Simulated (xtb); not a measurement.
# Si2NH6OF (SMILES N[Si](O)(F)[SiH3]) at GFN2-xTB (ALPB thf, surface grid extreme)

Wanted: a structure relaxation of Si2NH6OF. 

Program for the calculation: xtb 6.7.1.

1 further run of the same task is left out (set aside as unsound or not needed).

## Step 1: Starting point

Si2NH6OF: 11 atoms, total charge 0, spin state singlet. SMILES: `N[Si](O)(F)[SiH3]`. The shape was relaxed beforehand at GFN2-xTB. This is one conformer, not always the lowest. The run starts from this shape.

Bond lengths: N1–Si2 1.715 Å, Si2–O3 1.632 Å, Si2–F4 1.624 Å, Si2–Si5 2.285 Å, N1–H6 1.005 Å, N1–H7 1.008 Å, O3–H8 0.953 Å, Si5–H9 1.468 Å, Si5–H10 1.471 Å, Si5–H11 1.465 Å. Some angles: N1–Si2–O3 112.1°, N1–Si2–F4 102.8°, N1–Si2–Si5 112.1°, O3–Si2–F4 103.5°, O3–Si2–Si5 113.9°, F4–Si2–Si5 111.5°, Si2–N1–H6 119.8°, Si2–N1–H7 119.0°, Si2–O3–H8 122.0°, Si2–Si5–H9 111.9°.

## Step 2: A structure relaxation at GFN2-xTB (ALPB thf, surface grid extreme)

The input, detailed.inp:

```
$chrg 0
$spin 0
$gbsa
   gbsagrid=extreme
$end
```

The input, coord:

```
$coord
     -2.784190191195      2.100638457395      0.180903481910  n
     -0.914948697760     -0.457634975601     -0.496298772110  si
     -1.934644914608     -3.033671834168      0.858956112687  o
     -1.479617761059     -0.943030027972     -3.473430000630  f
      3.266523887244      0.353756730530      0.212518599975  si
     -2.689363734261      2.911085300464      1.895319713955  h
     -4.577351310852      2.130023698633     -0.462189215561  h
     -1.748299021459     -4.652354540739      0.092180840359  h
      3.721551040793      1.275735209474      2.789689294218  h
      4.833976118576     -1.924043551049     -0.071242674898  h
      4.306345687320      2.239495533033     -1.526388482644  h
$end
```

The run is started by

```
xtb coord --gfn2 -o --input detailed.inp --alpb thf --parallel 1 | tee xtb.out
```

Log:

```text
* xtb version 6.7.1
   ID    Z sym.   atoms
    1    7 n      1
    2   14 si     2, 5
    3    8 o      3
    4    9 f      4
    5    1 h      6-11

           -------------------------------------------------
          |                Calculation Setup                |
           -------------------------------------------------

          program call               : xtb coord --gfn2 -o --input detailed.inp --alpb thf --parallel 1
          coordinate file            : coord
          omp threads                :                     1

           -------------------------------------------------
          |                 G F N 2 - x T B                 |
           -------------------------------------------------

      * Hamiltonian:
        H0-scaling (s, p, d)           1.850000    2.230000    2.230000
        zeta-weighting                 0.500000
      * Dispersion:
        s8                             2.700000
        a1                             0.520000
        a2                             5.000000
        s9                             5.000000
      * Repulsion:
        kExp                           1.500000    1.000000
        rExp                           1.000000
      * Coulomb:
        alpha                          2.000000
        third order                    shell-resolved
        anisotropic                    true
        a3                             3.000000
        a5                             4.000000
        cn-shift                       1.200000
        cn-exp                         4.000000
        max-rad                        5.000000

      * Solvation model:               ALPB
        Solvent                        thf
        Parameter file                 internal GFN2-xTB/ALPB
        Dielectric constant                7.6000E+00
        Reference state                gsolv [1 M gas/solution]
        Free energy shift                  5.3248E-03 Eh       3.3414E+00 kcal/mol
        Temperature                        2.9815E+02 K
        Density                            8.8300E-01 kg/L
        Solvent mass                       7.2106E+01 g/mol
        Interaction kernel             P16
        Born radius scaling (c1)           1.7311E+00
        Born radii integrator          GBOBC
        Born offset                        0.0000E+00 a0       0.0000E+00 AA
        H-bond correction              true
        Ion screening                  false
        Surface tension                    1.0000E-05 Eh       1.5569E+01 dyn/cm
        Grid points                              5810 per atom

          ...................................................
          :                      SETUP                      :
          :.................................................:
          :  # basis functions                  38          :
          :  # atomic orbitals                  36          :
          :  # shells                           18          :
          :  # electrons                        32          :
          :  max. iterations                   250          :
          :  Hamiltonian                  GFN2-xTB          :
          :  restarted?                      false          :
          :  GBSA solvation                   true          :
          :  PC potential                    false          :
          :  electronic temp.          300.0000000     K    :
          :  accuracy                    1.0000000          :
          :  -> integral cutoff          0.2500000E+02      :
          :  -> integral neglect         0.1000000E-07      :
          :  -> SCF convergence          0.1000000E-05 Eh   :
          :  -> wf. convergence          0.1000000E-03 e    :
          :  Broyden damping             0.4000000          :
          :  net charge                          0          :
          :  unpaired electrons                  0          :
          ...................................................

 iter      E             dE          RMSdq      gap      omega  full diag
   1    -18.4609447 -0.184609E+02  0.609E+00    4.98       0.0  T
   2    -18.4986178 -0.376731E-01  0.303E+00    4.64       1.0  T
   3    -18.5012237 -0.260586E-02  0.127E+00    4.76       1.0  T
[... 9 lines of this table left out ...]
  13    -18.5015092 -0.131829E-08  0.274E-04    4.80     110.0  T

   *** convergence criteria satisfied after 13 iterations ***

         #    Occupation            Energy/Eh            Energy/eV
      -------------------------------------------------------------
         1        2.0000           -0.8425989             -22.9283
       ...           ...                  ...                  ...
        10        2.0000           -0.4848642             -13.1938
        11        2.0000           -0.4752610             -12.9325
        12        2.0000           -0.4666967             -12.6995
[... 8 lines of this table left out ...]
        21                         -0.1258207              -3.4238
       ...                                ...                  ...
        36                          0.9444906              25.7009
      -------------------------------------------------------------
                  HL-Gap            0.1765051 Eh            4.8029 eV
             Fermi-level           -0.2892717 Eh           -7.8715 eV

[... 12 lines left out ...]
         :: total energy             -18.369371394485 Eh    ::
[... 45 lines left out ...]
          :   energy convergence         0.5000000E-05 Eh   :
          :   grad. convergence          0.1000000E-02 Eh/α :
[... 26 lines left out ...]
 * total energy  :   -18.3693714 Eh     change       -0.2227587E-09 Eh
[... 16 lines left out ...]
 * total energy  :   -18.3694858 Eh     change       -0.1143810E-03 Eh
[... 16 lines left out ...]
 * total energy  :   -18.3695601 Eh     change       -0.7428293E-04 Eh
[... 16 lines left out ...]
 * total energy  :   -18.3695942 Eh     change       -0.3413807E-04 Eh
[... 18 lines left out ...]
 * total energy  :   -18.3696209 Eh     change       -0.2667447E-04 Eh
[... 18 lines left out ...]
 * total energy  :   -18.3696332 Eh     change       -0.1230761E-04 Eh
[... 18 lines left out ...]
 * total energy  :   -18.3696411 Eh     change       -0.7882343E-05 Eh
[... 18 lines left out ...]
 * total energy  :   -18.3696468 Eh     change       -0.5760766E-05 Eh
[... 17 lines left out ...]
 * total energy  :   -18.3696530 Eh     change       -0.6140423E-05 Eh
[... 18 lines left out ...]
 * total energy  :   -18.3696599 Eh     change       -0.6955776E-05 Eh
[... 16 lines left out ...]
 * total energy  :   -18.3696700 Eh     change       -0.1011275E-04 Eh
[... 16 lines left out ...]
 * total energy  :   -18.3696799 Eh     change       -0.9905749E-05 Eh
[... 18 lines left out ...]
 * total energy  :   -18.3696875 Eh     change       -0.7551450E-05 Eh
[... 18 lines left out ...]
 * total energy  :   -18.3696919 Eh     change       -0.4441281E-05 Eh
[... 18 lines left out ...]
 * total energy  :   -18.3696937 Eh     change       -0.1806287E-05 Eh
[... 18 lines left out ...]
 * total energy  :   -18.3696971 Eh     change       -0.3342056E-05 Eh
[... 4 lines left out ...]
   *** GEOMETRY OPTIMIZATION CONVERGED AFTER 16 ITERATIONS ***
[... 2 lines left out ...]
 total energy gain   :        -0.0003257 Eh       -0.2044 kcal/mol
[... 15 lines left out ...]
 final structure:
[... 38 lines left out ...]
          |                Final Singlepoint                |
[... 18 lines left out ...]
          :  -> SCF convergence          0.1000000E-05 Eh   :
          :  -> wf. convergence          0.1000000E-03 e    :
[... 10 lines left out ...]
   *** convergence criteria satisfied after 3 iterations ***
[... 25 lines left out ...]
         :::::::::::::::::::::::::::::::::::::::::::::::::::::
         ::                     SUMMARY                     ::
         :::::::::::::::::::::::::::::::::::::::::::::::::::::
         :: total energy             -18.369697077693 Eh    ::
         :: total w/o Gsasa/hb       -18.355693199432 Eh    ::
         :: gradient norm              0.000792522095 Eh/a0 ::
         :: HOMO-LUMO gap              4.816174848835 eV    ::
         ::.................................................::
         :: SCC energy               -18.500781483705 Eh    ::
         :: -> isotropic ES            0.080457357519 Eh    ::
         :: -> anisotropic ES          0.001750495913 Eh    ::
         :: -> anisotropic XC          0.003267043400 Eh    ::
         :: -> dispersion             -0.007007394433 Eh    ::
         :: -> Gsolv                  -0.017049566905 Eh    ::
         ::    -> Gelec               -0.003045688644 Eh    ::
         ::    -> Gsasa               -0.008815077589 Eh    ::
         ::    -> Ghb                 -0.010513616116 Eh    ::
         ::    -> Gshift               0.005324815444 Eh    ::
         :: repulsion energy           0.131084406012 Eh    ::
         :: add. restraining           0.000000000000 Eh    ::
         :: total charge              -0.000000000000 e     ::
         :::::::::::::::::::::::::::::::::::::::::::::::::::::

           -------------------------------------------------
          |                Property Printout                |
           -------------------------------------------------

    * Orbital Energies and Occupations

         #    Occupation            Energy/Eh            Energy/eV
      -------------------------------------------------------------
         1        2.0000           -0.8391671             -22.8349
       ...           ...                  ...                  ...
         4        2.0000           -0.6320059             -17.1978
         5        2.0000           -0.5751620             -15.6510
         6        2.0000           -0.5404145             -14.7054
[... 20 lines of this table left out ...]
        27                          0.0971297               2.6430
       ...                                ...                  ...
        36                          0.9412322              25.6122
      -------------------------------------------------------------
                  HL-Gap            0.1769912 Eh            4.8162 eV
             Fermi-level           -0.2893885 Eh           -7.8747 eV

     #   Z          covCN         q      C6AA      α(0)
     1   7 n        2.541    -0.443    31.627     8.352
     2  14 si       3.248     0.541   128.458    23.441
     3   8 o        1.576    -0.518    23.340     6.519
[... 7 lines of this table left out ...]
    11   1 h        0.917    -0.130     6.749     4.063

 Mol. C6AA /au·bohr⁶  :       2058.646894
 Mol. C8AA /au·bohr⁸  :      76471.954843
 Mol. α(0) /au        :         78.457230

Wiberg/Mayer (AO) data.
largest (>0.10) Wiberg bond orders for each atom

 ---------------------------------------------------------------------------
     #   Z sym  total        # sym  WBO       # sym  WBO       # sym  WBO
 ---------------------------------------------------------------------------
     1   7 n    3.187 --     2 si   1.163     6 h    0.958     7 h    0.943
     2  14 si   4.248 --     3 o    1.215     1 n    1.163     4 f    0.988
                             5 si   0.769
     3   8 o    2.158 --     2 si   1.215     8 h    0.834
     4   9 f    1.085 --     2 si   0.988
     5  14 si   3.570 --    11 h    0.902     9 h    0.902    10 h    0.900
                             2 si   0.769
     6   1 h    0.967 --     1 n    0.958
     7   1 h    0.961 --     1 n    0.943
     8   1 h    0.861 --     3 o    0.834
     9   1 h    0.982 --     5 si   0.902
    10   1 h    0.982 --     5 si   0.900
    11   1 h    0.983 --     5 si   0.902
 ---------------------------------------------------------------------------

Topologies differ in total number of bonds
Writing topology from bond orders to xtbtopo.mol

molecular dipole:
                 x           y           z       tot (Debye)
 q only:       -0.111      -0.147       0.725
   full:       -0.272      -0.261       0.769       2.176
molecular quadrupole (traceless):
                xx          xy          yy          xz          yz          zz
 q only:       -1.229      -2.237       6.380      -1.851       0.029      -5.152
  q+dip:       -1.417      -2.958       7.348      -2.590       0.802      -5.931
   full:       -1.200      -2.937       7.139      -2.385       1.215      -5.938

           -------------------------------------------------
          |                Geometry Summary                 |
           -------------------------------------------------

      molecular mass/u    :      111.2231532
   center of mass at/Å    :       -0.1415439      -0.1873226      -0.2646600
  moments of inertia/u·Å² :        0.1328466E+03   0.2422949E+03   0.2512558E+03
rotational constants/cm⁻¹ :        0.1268955E+00   0.6957485E-01   0.6709351E-01

 * 10 selected distances

     #   Z          #   Z                                           value/Å
     1   7 n        2  14 si                                      1.7120454
     2  14 si       3   8 o                                       1.6242313
     2  14 si       4   9 f                                       1.6340243
     2  14 si       5  14 si                                      2.2840801 (max)
     1   7 n        6   1 h                                       1.0050805
     1   7 n        7   1 h                                       1.0084631
     3   8 o        8   1 h                                       0.9553464 (min)
     5  14 si       9   1 h                                       1.4724811
     5  14 si      10   1 h                                       1.4752360
     5  14 si      11   1 h                                       1.4690059

 * 7 distinct bonds (by element types)

   Z      Z             #   av. dist./Å        max./Å        min./Å
   1 H    7 N           2     1.0067718     1.0084631     1.0050805
   1 H    8 O           1     0.9553464     0.9553464     0.9553464
   1 H   14 Si          3     1.4722410     1.4752360     1.4690059
   7 N   14 Si          1     1.7120454     1.7120454     1.7120454
   8 O   14 Si          1     1.6242313     1.6242313     1.6242313
   9 F   14 Si          1     1.6340243     1.6340243     1.6340243
  14 Si  14 Si          1     2.2840801     2.2840801     2.2840801

optimized geometry written to: xtbopt.coord

           -------------------------------------------------
          | TOTAL ENERGY              -18.369697077693 Eh   |
          | GRADIENT NORM               0.000792522095 Eh/α |
          | HOMO-LUMO GAP               4.816174848835 eV   |
           -------------------------------------------------

------------------------------------------------------------------------
------------------------------------------------------------------------
 total:
 * wall-time:     0 d,  0 h,  0 min,  0.347 sec
 *  cpu-time:     0 d,  0 h,  0 min,  0.343 sec
 * ratio c/w:     0.989 speedup
 SCF:
 * wall-time:     0 d,  0 h,  0 min,  0.021 sec
 *  cpu-time:     0 d,  0 h,  0 min,  0.020 sec
 * ratio c/w:     0.982 speedup
 ANC optimizer:
 * wall-time:     0 d,  0 h,  0 min,  0.305 sec
 *  cpu-time:     0 d,  0 h,  0 min,  0.302 sec
 * ratio c/w:     0.989 speedup
```

Standard error:

```text
normal termination of xtb
```

Wall time 0.39 s (1 thread of Intel Xeon at 2.50GHz (Skylake/Cascade Lake), shared host).

The path in brief:

```csv
step,energy from the first frame kept (eV)
0,0.0000
1,-0.0031
2,-0.0051
3,-0.0061
4,-0.0068
5,-0.0071
6,-0.0073
7,-0.0075
8,-0.0077
9,-0.0079
10,-0.0081
11,-0.0084
12,-0.0086
13,-0.0087
14,-0.0088
15,-0.0089
```

After the run. Bond lengths: N1–Si2 1.712 Å, Si2–O3 1.624 Å, Si2–F4 1.634 Å, Si2–Si5 2.284 Å, N1–H6 1.005 Å, N1–H7 1.008 Å, O3–H8 0.955 Å, Si5–H9 1.472 Å, Si5–H10 1.475 Å, Si5–H11 1.469 Å. Some angles: N1–Si2–O3 111.7°, N1–Si2–F4 102.5°, N1–Si2–Si5 112.3°, O3–Si2–F4 103.8°, O3–Si2–Si5 115.3°, F4–Si2–Si5 110.0°, Si2–N1–H6 119.9°, Si2–N1–H7 119.0°, Si2–O3–H8 126.3°, Si2–Si5–H9 112.2°.

## Step 3: Results

At GFN2-xTB (ALPB thf, surface grid extreme):

```
                      quantity          value
       total energy at the end   -18.36970 Eh
                 dipole moment         2.18 D
                   HOMO energy      -10.28 eV
                   LUMO energy       -5.47 eV
                 HOMO–LUMO gap        4.82 eV
             dispersion energy  -18.40 kJ/mol
    solvent term in the energy   -44.8 kJ/mol
mean polarisability (D4 model)     78.5 bohr³
```

**Reading.** At the final geometry: Bond lengths: N1–Si2 1.712 Å, Si2–O3 1.624 Å, Si2–F4 1.634 Å, Si2–Si5 2.284 Å, N1–H6 1.005 Å, N1–H7 1.008 Å, O3–H8 0.955 Å, Si5–H9 1.472 Å, Si5–H10 1.475 Å, Si5–H11 1.469 Å. Some angles: N1–Si2–O3 111.7°, N1–Si2–F4 102.5°, N1–Si2–Si5 112.3°, O3–Si2–F4 103.8°, O3–Si2–Si5 115.3°, F4–Si2–Si5 110.0°, Si2–N1–H6 119.9°, Si2–N1–H7 119.0°, Si2–O3–H8 126.3°, Si2–Si5–H9 112.2°. The optimisation took 16 steps and changed the energy by -0.009 eV.
